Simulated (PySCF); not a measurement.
# C3H9BO: core binding energies at several levels of theory, part 2 of 2

PySCF 2.14.0. Atoms count from 0. The steps go on from the part before.

### 7 Core-electron binding energies: HF, X2C

Job settings and geometry (Å):

```
{"job": {"kind": "xps", "xc": "HF"}, "charge": 0, "multiplicity": 1}
B      2.152065    -0.621410    -0.177283
O      0.871159    -0.753158     0.185902
C     -0.128260     0.219102    -0.109876
C     -0.649080     0.782141     1.197420
C     -1.207617    -0.444581    -0.941666
H      2.517784     0.360284    -0.795310
H      2.907311    -1.512584     0.135637
H      0.342949     1.029167    -0.696906
H      0.161830     1.259203     1.767212
H     -1.430464     1.533681     1.011529
H     -1.077165    -0.021812     1.815597
H     -1.662718    -1.277281    -0.383733
H     -0.788179    -0.845743    -1.875879
H     -1.997503     0.276792    -1.197863
```

With the program's defaults for keys left out, this is: delta-SCF UKS HF, pcX-2 on the ionised atom, pcseg-1 elsewhere, spin-free X2C.

What it wrote:

```text
ground state, core basis on atom 0 (B), 146 functions
  cycle   1  E = -218.40016974  |g| = 5.43e-01
  cycle   2  E = -218.46715902  |g| = 2.87e-01
  cycle   3  E = -218.48292496  |g| = 7.16e-02
  cycle   4  E = -218.48430975  |g| = 1.33e-02
  cycle   5  E = -218.48436004  |g| = 3.22e-03
  cycle   6  E = -218.48436326  |g| = 6.59e-04
  cycle   7  E = -218.48436347  |g| = 1.48e-04
  E(ground) = -218.48436347 Eh
hole in B 1s of atom 0
  cycle   1  E = -210.86693549  |g| = 1.14e+00
  cycle   2  E = -211.17255789  |g| = 4.42e-01
  cycle   3  E = -211.24150208  |g| = 1.62e-01
  cycle   4  E = -211.25140679  |g| = 4.54e-02
  cycle   5  E = -211.25254879  |g| = 1.58e-02
  cycle   6  E = -211.25307052  |g| = 1.24e-02
  cycle   7  E = -211.25361062  |g| = 1.01e-02
  cycle   8  E = -211.25419048  |g| = 8.78e-03
  cycle   9  E = -211.25487964  |g| = 7.69e-03
  cycle  10  E = -211.25582200  |g| = 6.04e-03
  cycle  11  E = -211.25604831  |g| = 3.64e-03
  cycle  12  E = -211.25612055  |g| = 1.34e-03
  cycle  13  E = -211.25614409  |g| = 1.56e-03
  cycle  14  E = -211.25614665  |g| = 2.56e-04
  E(ion) = -211.25614665 Eh   <S^2> = 0.9946   hole on atom = 1.000   binding energy = 196.690 eV
ground state, core basis on atom 1 (O), 146 functions
  cycle   1  E = -218.52121357  |g| = 3.60e-02
  cycle   2  E = -218.52133080  |g| = 8.10e-03
  cycle   3  E = -218.52134046  |g| = 4.84e-03
  cycle   4  E = -218.52134433  |g| = 4.57e-04
  E(ground) = -218.52134433 Eh
hole in O 1s of atom 1
  cycle   1  E = -197.93911122  |g| = 2.21e+00
  cycle   2  E = -198.46093168  |g| = 1.18e+00
  cycle   3  E = -198.75728325  |g| = 1.06e-01
  cycle   4  E = -198.76066910  |g| = 2.10e-02
  cycle   5  E = -198.76104361  |g| = 1.03e-02
  cycle   6  E = -198.76115810  |g| = 3.72e-03
  cycle   7  E = -198.76117413  |g| = 1.20e-03
  cycle   8  E = -198.76117582  |g| = 3.44e-04
  E(ion) = -198.76117582 Eh   <S^2> = 0.7686   hole on atom = 1.000   binding energy = 537.702 eV
ground state, core basis on atom 2 (C), 146 functions
  cycle   1  E = -218.49392579  |g| = 4.75e-02
  cycle   2  E = -218.49416446  |g| = 2.68e-02
  cycle   3  E = -218.49428821  |g| = 4.17e-03
  cycle   4  E = -218.49429204  |g| = 6.13e-04
  cycle   5  E = -218.49429219  |g| = 2.55e-04
  E(ground) = -218.49429219 Eh
hole in C 1s of atom 2
  cycle   1  E = -207.19709240  |g| = 1.50e+00
  cycle   2  E = -207.50698164  |g| = 8.55e-01
  cycle   3  E = -207.74514519  |g| = 1.36e-01
  cycle   4  E = -207.75285001  |g| = 3.46e-02
  cycle   5  E = -207.75363872  |g| = 1.94e-02
  cycle   6  E = -207.75415609  |g| = 1.21e-02
  cycle   7  E = -207.75457380  |g| = 5.21e-03
  cycle   8  E = -207.75466031  |g| = 1.83e-03
  cycle   9  E = -207.75466833  |g| = 9.66e-04
  cycle  10  E = -207.75467075  |g| = 3.84e-04
  E(ion) = -207.75467075 Eh   <S^2> = 0.7985   hole on atom = 1.000   binding energy = 292.240 eV
ground state, core basis on atom 3 (C), 146 functions
  cycle   1  E = -218.48818648  |g| = 2.49e-02
  cycle   2  E = -218.48825081  |g| = 5.61e-03
  cycle   3  E = -218.48825738  |g| = 2.38e-03
  cycle   4  E = -218.48825876  |g| = 4.10e-04
  E(ground) = -218.48825876 Eh
hole in C 1s of atom 3
  cycle   1  E = -207.25972387  |g| = 1.49e+00
  cycle   2  E = -207.62702938  |g| = 7.34e-01
  cycle   3  E = -207.80186689  |g| = 9.94e-02
  cycle   4  E = -207.80595749  |g| = 2.27e-02
  cycle   5  E = -207.80646593  |g| = 1.56e-02
  cycle   6  E = -207.80684369  |g| = 8.45e-03
  cycle   7  E = -207.80701802  |g| = 2.54e-03
  cycle   8  E = -207.80703112  |g| = 8.28e-04
  cycle   9  E = -207.80703213  |g| = 2.63e-04
  E(ion) = -207.80703213 Eh   <S^2> = 0.7850   hole on atom = 1.000   binding energy = 290.651 eV
```

It took 15 s on 1 thread of Arm Neoverse V1, shared host; peak memory 0.57 GiB.

Binding energies by hole, beside the orbital energy of the ground state; the difference holds orbital relaxation and, for a density functional, its self-interaction error:

```csv
hole,stands for,environment,ΔSCF (eV),−ε (eV),⟨S²⟩
B1s on B0,B0,"boron bonded to O, 2 H",196.69 (doubtful),207.3,0.995
O1s on O1,O1,"oxygen bonded to C, B",537.70,560.1,0.769
C1s on C2,C2,sp3 CH bonded to O,292.24,307.4,0.798
C1s on C3,"C3, C4",methyl carbon,290.65,305.5,0.785
```

Each hole run stands for the others of its class of like atoms.

Doubtful: the ion did not converge, its hole moved, or its ⟨S²⟩ is well above 0.75.

### 8 Core holes by ΔSCF: SCAN, X2C

Same as in step 7 but for these lines:

```diff
@@ -1,2 +1,2 @@
-{"job": {"kind": "xps", "xc": "HF"}, "charge": 0, "multiplicity": 1}
+{"job": {"kind": "xps", "basis": "pcX-1"}, "charge": 0, "multiplicity": 1}
 B      2.152065    -0.621410    -0.177283
```

Method: delta-SCF UKS SCAN, pcX-1 on the ionised atom, pcseg-1 elsewhere, spin-free X2C.

What it wrote:

```text
ground state, core basis on atom 0 (B), 125 functions
  cycle   1  E = -219.69899877  |g| = 6.24e-01
  cycle   2  E = -219.49441053  |g| = 1.17e+00
  cycle   3  E = -219.77633710  |g| = 2.18e-01
  cycle   4  E = -219.78697026  |g| = 3.13e-02
  cycle   5  E = -219.78721103  |g| = 1.31e-02
  cycle   6  E = -219.78725402  |g| = 3.78e-03
  cycle   7  E = -219.78725838  |g| = 1.42e-03
  cycle   8  E = -219.78725831  |g| = 3.57e-04
  E(ground) = -219.79867485 Eh
hole in B 1s of atom 0
  cycle   1  E = -212.17400528  |g| = 1.15e+00
  cycle   2  E = -210.49094891  |g| = 1.79e+00
  cycle   3  E = -212.38902215  |g| = 5.55e-01
  cycle   4  E = -212.54540346  |g| = 2.05e-01
  cycle   5  E = -212.56101414  |g| = 1.33e-01
  cycle   6  E = -212.56582692  |g| = 7.52e-02
  cycle   7  E = -212.56830797  |g| = 1.41e-02
  cycle   8  E = -212.56847178  |g| = 7.75e-03
  cycle   9  E = -212.56854268  |g| = 4.73e-03
  cycle  10  E = -212.56859719  |g| = 2.81e-03
  cycle  11  E = -212.56861644  |g| = 6.27e-04
  cycle  12  E = -212.56861699  |g| = 2.68e-04
  E(ion) = -212.57978558 Eh   <S^2> = 0.8234   hole on atom = 1.000   binding energy = 196.436 eV
ground state, core basis on atom 1 (O), 125 functions
  cycle   1  E = -219.78990108  |g| = 2.72e-02
  cycle   2  E = -219.78974703  |g| = 3.49e-02
  cycle   3  E = -219.78993506  |g| = 1.16e-02
  cycle   4  E = -219.78995795  |g| = 1.46e-03
  cycle   5  E = -219.78995793  |g| = 3.44e-04
  E(ground) = -219.79756056 Eh
hole in O 1s of atom 1
  cycle   1  E = -199.17071942  |g| = 2.22e+00
  cycle   2  E = -198.64104007  |g| = 2.23e+00
  cycle   3  E = -199.92389095  |g| = 4.39e-01
  cycle   4  E = -199.97703866  |g| = 1.49e-01
  cycle   5  E = -199.98688567  |g| = 4.44e-02
  cycle   6  E = -199.98771109  |g| = 8.18e-03
  cycle   7  E = -199.98773855  |g| = 3.06e-03
  cycle   8  E = -199.98774314  |g| = 1.16e-03
  cycle   9  E = -199.98774356  |g| = 3.78e-04
  E(ion) = -199.99691020 Eh   <S^2> = 0.7622   hole on atom = 1.000   binding energy = 538.803 eV
ground state, core basis on atom 2 (C), 125 functions
  cycle   1  E = -219.78787650  |g| = 3.91e-02
  cycle   2  E = -219.78725443  |g| = 6.54e-02
  cycle   3  E = -219.78813649  |g| = 9.82e-03
  cycle   4  E = -219.78815048  |g| = 4.97e-03
  cycle   5  E = -219.78815429  |g| = 5.82e-04
  cycle   6  E = -219.78815434  |g| = 1.76e-04
  E(ground) = -219.79773756 Eh
hole in C 1s of atom 2
  cycle   1  E = -208.48239376  |g| = 1.51e+00
  cycle   2  E = -206.76333116  |g| = 2.38e+00
  cycle   3  E = -208.92104249  |g| = 5.19e-01
  cycle   4  E = -208.98469017  |g| = 3.94e-01
  cycle   5  E = -209.03915949  |g| = 1.10e-01
  cycle   6  E = -209.04374970  |g| = 2.14e-02
  cycle   7  E = -209.04400305  |g| = 5.88e-03
  cycle   8  E = -209.04403205  |g| = 3.37e-03
  cycle   9  E = -209.04404302  |g| = 1.44e-03
  cycle  10  E = -209.04404545  |g| = 3.95e-04
  E(ion) = -209.05324105 Eh   <S^2> = 0.7748   hole on atom = 1.000   binding energy = 292.373 eV
ground state, core basis on atom 3 (C), 125 functions
  cycle   1  E = -219.78696107  |g| = 4.16e-02
  cycle   2  E = -219.78670145  |g| = 5.17e-02
  cycle   3  E = -219.78733148  |g| = 3.65e-03
  cycle   4  E = -219.78733110  |g| = 4.42e-03
  cycle   5  E = -219.78733557  |g| = 6.72e-04
  cycle   6  E = -219.78733544  |g| = 1.73e-04
  E(ground) = -219.79755665 Eh
hole in C 1s of atom 3
  cycle   1  E = -208.54750225  |g| = 1.50e+00
  cycle   2  E = -208.02916349  |g| = 1.70e+00
  cycle   3  E = -209.06036717  |g| = 3.19e-01
  cycle   4  E = -209.09232645  |g| = 1.42e-01
  cycle   5  E = -209.09892038  |g| = 5.84e-02
  cycle   6  E = -209.10011950  |g| = 1.48e-02
  cycle   7  E = -209.10022345  |g| = 3.78e-03
  cycle   8  E = -209.10023362  |g| = 1.75e-03
  cycle   9  E = -209.10023670  |g| = 7.41e-04
  cycle  10  E = -209.10023686  |g| = 3.88e-04
  E(ion) = -209.10922521 Eh   <S^2> = 0.7675   hole on atom = 1.000   binding energy = 290.844 eV
```

Wall time 26 s (1 thread of Arm Neoverse V1, shared host); peak memory 0.57 GiB.

The holes in one table. −ε is the ground-state orbital energy:

```csv
hole,stands for,environment,ΔSCF (eV),−ε (eV),⟨S²⟩
B1s on B0,B0,"boron bonded to O, 2 H",196.44,180.2,0.823
O1s on O1,O1,"oxygen bonded to C, B",538.80,517.0,0.762
C1s on C2,C2,sp3 CH bonded to O,292.37,275.3,0.775
C1s on C3,"C3, C4",methyl carbon,290.84,273.5,0.767
```

Each hole run stands for the others of its class of like atoms.

### 9 Core holes by ΔSCF: SCAN, X2C

Same as in step 8 but for these lines:

```diff
@@ -1,2 +1,2 @@
-{"job": {"kind": "xps", "basis": "pcX-1"}, "charge": 0, "multiplicity": 1}
+{"job": {"kind": "xps", "basis": "def2-TZVP"}, "charge": 0, "multiplicity": 1}
 B      2.152065    -0.621410    -0.177283
```

Level: delta-SCF UKS SCAN, def2-TZVP on the ionised atom, pcseg-1 elsewhere, spin-free X2C.

What it wrote:

```text
ground state, core basis on atom 0 (B), 132 functions
  cycle   1  E = -219.71181210  |g| = 6.32e-01
  cycle   2  E = -219.49579369  |g| = 1.20e+00
  cycle   3  E = -219.79076939  |g| = 2.23e-01
  cycle   4  E = -219.80188621  |g| = 3.21e-02
  cycle   5  E = -219.80213850  |g| = 1.34e-02
  cycle   6  E = -219.80218393  |g| = 3.90e-03
  cycle   7  E = -219.80218650  |g| = 1.46e-03
  cycle   8  E = -219.80218637  |g| = 4.07e-04
  E(ground) = -219.81339904 Eh
hole in B 1s of atom 0
  cycle   1  E = -212.18649400  |g| = 1.13e+00
  cycle   2  E = -210.55895735  |g| = 1.64e+00
  cycle   3  E = -212.35384651  |g| = 6.03e-01
  cycle   4  E = -212.54356002  |g| = 2.02e-01
  cycle   5  E = -212.56213554  |g| = 1.37e-01
  cycle   6  E = -212.56659064  |g| = 8.46e-02
  cycle   7  E = -212.56971524  |g| = 1.46e-02
  cycle   8  E = -212.56988008  |g| = 7.13e-03
  cycle   9  E = -212.56995656  |g| = 4.41e-03
  cycle  10  E = -212.57002077  |g| = 3.10e-03
  cycle  11  E = -212.57004356  |g| = 1.11e-03
  cycle  12  E = -212.57004656  |g| = 3.43e-04
  E(ion) = -212.58162465 Eh   <S^2> = 0.8145   hole on atom = 1.000   binding energy = 196.787 eV
ground state, core basis on atom 1 (O), 132 functions
  cycle   1  E = -219.83195020  |g| = 6.33e-02
  cycle   2  E = -219.82946473  |g| = 1.32e-01
  cycle   3  E = -219.83260779  |g| = 5.99e-03
  cycle   4  E = -219.83261402  |g| = 1.22e-03
  cycle   5  E = -219.83261445  |g| = 5.15e-04
  cycle   6  E = -219.83261356  |g| = 7.71e-05
  E(ground) = -219.84068034 Eh
hole in O 1s of atom 1
  cycle   1  E = -199.21016064  |g| = 2.14e+00
  cycle   2  E = -198.71406059  |g| = 2.02e+00
  cycle   3  E = -199.92243657  |g| = 5.01e-01
  cycle   4  E = -200.00193599  |g| = 1.42e-01
  cycle   5  E = -200.01064870  |g| = 4.93e-02
  cycle   6  E = -200.01168421  |g| = 6.87e-03
  cycle   7  E = -200.01170651  |g| = 2.89e-03
  cycle   8  E = -200.01171150  |g| = 1.21e-03
  cycle   9  E = -200.01171235  |g| = 3.63e-04
  E(ion) = -200.02111845 Eh   <S^2> = 0.7620   hole on atom = 1.000   binding energy = 539.318 eV
ground state, core basis on atom 2 (C), 132 functions
  cycle   1  E = -219.80843431  |g| = 8.56e-02
  cycle   2  E = -219.80411760  |g| = 1.73e-01
  cycle   3  E = -219.80973161  |g| = 6.42e-03
  cycle   4  E = -219.80973980  |g| = 2.30e-03
  cycle   5  E = -219.80974159  |g| = 7.12e-04
  cycle   6  E = -219.80974154  |g| = 1.49e-04
  E(ground) = -219.81980144 Eh
hole in C 1s of atom 2
  cycle   1  E = -208.50371036  |g| = 1.48e+00
  cycle   2  E = -206.80927212  |g| = 2.26e+00
  cycle   3  E = -208.91166514  |g| = 5.47e-01
  cycle   4  E = -208.99514450  |g| = 3.88e-01
  cycle   5  E = -209.04768615  |g| = 1.06e-01
  cycle   6  E = -209.05196585  |g| = 2.39e-02
  cycle   7  E = -209.05228022  |g| = 6.21e-03
  cycle   8  E = -209.05231145  |g| = 3.64e-03
  cycle   9  E = -209.05232571  |g| = 1.44e-03
  cycle  10  E = -209.05232839  |g| = 4.59e-04
  E(ion) = -209.06158040 Eh   <S^2> = 0.7739   hole on atom = 1.000   binding energy = 292.746 eV
ground state, core basis on atom 3 (C), 132 functions
  cycle   1  E = -219.80546308  |g| = 2.17e-02
  cycle   2  E = -219.80540599  |g| = 2.63e-02
  cycle   3  E = -219.80555867  |g| = 5.39e-03
  cycle   4  E = -219.80555901  |g| = 3.54e-03
  cycle   5  E = -219.80556145  |g| = 2.89e-04
  E(ground) = -219.81624179 Eh
hole in C 1s of atom 3
  cycle   1  E = -208.56444657  |g| = 1.47e+00
  cycle   2  E = -208.07290913  |g| = 1.57e+00
  cycle   3  E = -209.05019175  |g| = 3.55e-01
  cycle   4  E = -209.09579230  |g| = 1.48e-01
  cycle   5  E = -209.10362788  |g| = 4.57e-02
  cycle   6  E = -209.10435975  |g| = 1.50e-02
  cycle   7  E = -209.10446725  |g| = 3.71e-03
  cycle   8  E = -209.10447694  |g| = 1.79e-03
  cycle   9  E = -209.10447974  |g| = 7.15e-04
  cycle  10  E = -209.10448094  |g| = 4.09e-04
  E(ion) = -209.11351633 Eh   <S^2> = 0.7662   hole on atom = 1.000   binding energy = 291.236 eV
```

Run time: 29 s. Hardware: 1 thread of Arm Neoverse V1, shared host; peak memory 0.57 GiB.

The holes in one table. −ε is the ground-state orbital energy:

```csv
hole,stands for,environment,ΔSCF (eV),−ε (eV),⟨S²⟩
B1s on B0,B0,"boron bonded to O, 2 H",196.79,180.3,0.815
O1s on O1,O1,"oxygen bonded to C, B",539.32,517.1,0.762
C1s on C2,C2,sp3 CH bonded to O,292.75,275.3,0.774
C1s on C3,"C3, C4",methyl carbon,291.24,273.5,0.766
```

Each hole run stands for the others of its class of like atoms.

### 10 X-ray photoelectron lines: SCAN, non-relativistic

Same as in step 9 but for these lines:

```diff
@@ -1,2 +1,2 @@
-{"job": {"kind": "xps", "basis": "def2-TZVP"}, "charge": 0, "multiplicity": 1}
+{"job": {"kind": "xps", "x2c": false}, "charge": 0, "multiplicity": 1}
 B      2.152065    -0.621410    -0.177283
```

Method: delta-SCF UKS SCAN, pcX-2 on the ionised atom, pcseg-1 elsewhere, non-relativistic.

What it wrote:

```text
ground state, core basis on atom 0 (B), 146 functions
  cycle   1  E = -219.61332877  |g| = 6.24e-01
  cycle   2  E = -219.41234388  |g| = 1.16e+00
  cycle   3  E = -219.69022140  |g| = 2.20e-01
  cycle   4  E = -219.70094749  |g| = 3.20e-02
  cycle   5  E = -219.70119931  |g| = 1.31e-02
  cycle   6  E = -219.70124113  |g| = 3.85e-03
  cycle   7  E = -219.70124598  |g| = 1.47e-03
  cycle   8  E = -219.70124409  |g| = 3.99e-04
  E(ground) = -219.71279037 Eh
hole in B 1s of atom 0
  cycle   1  E = -212.08690123  |g| = 1.15e+00
  cycle   2  E = -210.35812622  |g| = 1.83e+00
  cycle   3  E = -212.30923186  |g| = 5.49e-01
  cycle   4  E = -212.46144557  |g| = 2.05e-01
  cycle   5  E = -212.47755463  |g| = 1.26e-01
  cycle   6  E = -212.48167792  |g| = 7.53e-02
  cycle   7  E = -212.48411858  |g| = 1.48e-02
  cycle   8  E = -212.48429125  |g| = 7.76e-03
  cycle   9  E = -212.48436250  |g| = 5.08e-03
  cycle  10  E = -212.48442505  |g| = 3.22e-03
  cycle  11  E = -212.48444802  |g| = 9.91e-04
  cycle  12  E = -212.48445063  |g| = 4.14e-04
  E(ion) = -212.49547473 Eh   <S^2> = 0.8293   hole on atom = 1.000   binding energy = 196.393 eV
ground state, core basis on atom 1 (O), 146 functions
  cycle   1  E = -219.73401572  |g| = 7.48e-02
  cycle   2  E = -219.73180754  |g| = 1.25e-01
  cycle   3  E = -219.73455360  |g| = 1.88e-02
  cycle   4  E = -219.73461296  |g| = 2.83e-03
  cycle   5  E = -219.73461424  |g| = 9.07e-04
  cycle   6  E = -219.73461450  |g| = 1.11e-04
  E(ground) = -219.74238660 Eh
hole in O 1s of atom 1
  cycle   1  E = -199.12610450  |g| = 2.23e+00
  cycle   2  E = -198.58932879  |g| = 2.26e+00
  cycle   3  E = -199.89188867  |g| = 4.28e-01
  cycle   4  E = -199.94001353  |g| = 1.52e-01
  cycle   5  E = -199.95020501  |g| = 4.62e-02
  cycle   6  E = -199.95109879  |g| = 8.91e-03
  cycle   7  E = -199.95113213  |g| = 2.99e-03
  cycle   8  E = -199.95113689  |g| = 1.28e-03
  cycle   9  E = -199.95113754  |g| = 4.25e-04
  E(ion) = -199.95999235 Eh   <S^2> = 0.7628   hole on atom = 1.000   binding energy = 538.306 eV
ground state, core basis on atom 2 (C), 146 functions
  cycle   1  E = -219.70856163  |g| = 9.33e-02
  cycle   2  E = -219.70418775  |g| = 1.74e-01
  cycle   3  E = -219.70984856  |g| = 1.17e-02
  cycle   4  E = -219.70987324  |g| = 4.21e-03
  cycle   5  E = -219.70987746  |g| = 1.01e-03
  cycle   6  E = -219.70987801  |g| = 1.57e-04
  E(ground) = -219.71961672 Eh
hole in C 1s of atom 2
  cycle   1  E = -208.40516673  |g| = 1.51e+00
  cycle   2  E = -206.62145573  |g| = 2.43e+00
  cycle   3  E = -208.85257409  |g| = 5.06e-01
  cycle   4  E = -208.90980527  |g| = 3.96e-01
  cycle   5  E = -208.96469621  |g| = 1.11e-01
  cycle   6  E = -208.96920312  |g| = 2.19e-02
  cycle   7  E = -208.96945845  |g| = 7.08e-03
  cycle   8  E = -208.96949563  |g| = 3.64e-03
  cycle   9  E = -208.96950690  |g| = 1.78e-03
  cycle  10  E = -208.96951025  |g| = 4.47e-04
  E(ion) = -208.97873021 Eh   <S^2> = 0.7755   hole on atom = 1.000   binding energy = 292.274 eV
ground state, core basis on atom 3 (C), 146 functions
  cycle   1  E = -219.70585647  |g| = 4.12e-02
  cycle   2  E = -219.70580431  |g| = 2.41e-02
  cycle   3  E = -219.70586796  |g| = 1.77e-02
  cycle   4  E = -219.70592727  |g| = 6.17e-03
  cycle   5  E = -219.70593395  |g| = 3.87e-04
  E(ground) = -219.71618643 Eh
hole in C 1s of atom 3
  cycle   1  E = -208.46690468  |g| = 1.50e+00
  cycle   2  E = -207.92602036  |g| = 1.73e+00
  cycle   3  E = -208.98430876  |g| = 3.14e-01
  cycle   4  E = -209.01408010  |g| = 1.50e-01
  cycle   5  E = -209.02147792  |g| = 5.84e-02
  cycle   6  E = -209.02261481  |g| = 1.53e-02
  cycle   7  E = -209.02271099  |g| = 6.15e-03
  cycle   8  E = -209.02273190  |g| = 1.84e-03
  cycle   9  E = -209.02273442  |g| = 8.65e-04
  cycle  10  E = -209.02273433  |g| = 4.62e-04
  E(ion) = -209.03172153 Eh   <S^2> = 0.7677   hole on atom = 1.000   binding energy = 290.739 eV
```

Wall time 30 s (1 thread of Arm Neoverse V1, shared host); peak memory 0.57 GiB.

The holes in one table. −ε is the ground-state orbital energy:

```csv
hole,stands for,environment,ΔSCF (eV),−ε (eV),⟨S²⟩
B1s on B0,B0,"boron bonded to O, 2 H",196.39,180.3,0.829
O1s on O1,O1,"oxygen bonded to C, B",538.31,516.8,0.763
C1s on C2,C2,sp3 CH bonded to O,292.27,275.3,0.776
C1s on C3,"C3, C4",methyl carbon,290.74,273.5,0.768
```

Each hole run stands for the others of its class of like atoms.

### 11 Summary of results

The summary covers parts 1 to 2.

| quantity | value |
| --- | --- |
| rotational constants (main isotopes) | 7.64, 3.91, 2.94 GHz |
| C1s binding energies, SCAN/pcX-2 | C2 292.38, C3 290.84 eV |
| B1s binding energies, SCAN/pcX-2 | B0 196.44 eV |
| O1s binding energies, SCAN/pcX-2 | O1 538.69 eV |
| C1s binding energies, B3LYP/pcX-2 | C2 292.45, C3 290.95 eV |
| B1s binding energies, B3LYP/pcX-2 | B0 196.79 eV |
| O1s binding energies, B3LYP/pcX-2 | O1 538.44 eV |
| C1s binding energies, PBE0/pcX-2 | C2 291.93, C3 290.36 eV |
| B1s binding energies, PBE0/pcX-2 | B0 196.08 eV |
| O1s binding energies, PBE0/pcX-2 | O1 537.97 eV |
| C1s binding energies, PBE/pcX-2 | C2 291.51, C3 290.02 eV |
| B1s binding energies, PBE/pcX-2 | B0 195.57 eV |
| O1s binding energies, PBE/pcX-2 | O1 537.78 eV |
| C1s binding energies, HF/pcX-2 | C2 292.24, C3 290.65 eV |
| O1s binding energies, HF/pcX-2 | O1 537.70 eV |
| C1s binding energies, SCAN/pcX-1 | C2 292.37, C3 290.84 eV |
| B1s binding energies, SCAN/pcX-1 | B0 196.44 eV |
| O1s binding energies, SCAN/pcX-1 | O1 538.80 eV |
| C1s binding energies, SCAN/def2-TZVP | C2 292.75, C3 291.24 eV |
| B1s binding energies, SCAN/def2-TZVP | B0 196.79 eV |
| O1s binding energies, SCAN/def2-TZVP | O1 539.32 eV |
| C1s binding energies, SCAN/pcX-2, non-relativistic | C2 292.27, C3 290.74 eV |
| B1s binding energies, SCAN/pcX-2, non-relativistic | B0 196.39 eV |
| O1s binding energies, SCAN/pcX-2, non-relativistic | O1 538.31 eV |

**Reading.** Single values in the summary come from the first sound run of each kind (SCAN/pcX-2), which need not be the best level. The start of the PBE0/def2-SVP relaxation was shaken at random by about 0.01 Å, so part of the energy gained, and of the first lengths quoted, undoes that. Over 8 steps the energy fell by 0.111 eV; of the close pairs, B0–H6 changed most, 1.147 to 1.209 Å. At SCAN/pcX-2: The C1s levels kept as sound span 1.53 eV, from C3 (methyl carbon) up to C2 (sp3 CH bonded to O). At B3LYP/pcX-2: The C1s levels kept as sound span 1.51 eV, from C3 (methyl carbon) up to C2 (sp3 CH bonded to O). At PBE0/pcX-2: The C1s levels kept as sound span 1.57 eV, from C3 (methyl carbon) up to C2 (sp3 CH bonded to O). At PBE/pcX-2: The C1s levels kept as sound span 1.50 eV, from C3 (methyl carbon) up to C2 (sp3 CH bonded to O). At HF/pcX-2: C2 (sp3 CH bonded to O) binds its C1s electron 1.59 eV more tightly than C3 (methyl carbon). At SCAN/def2-TZVP: C2 (sp3 CH bonded to O) binds its C1s electron 1.51 eV more tightly than C3 (methyl carbon). At SCAN/pcX-2, non-relativistic: C2 (sp3 CH bonded to O) binds its C1s electron 1.54 eV more tightly than C3 (methyl carbon).
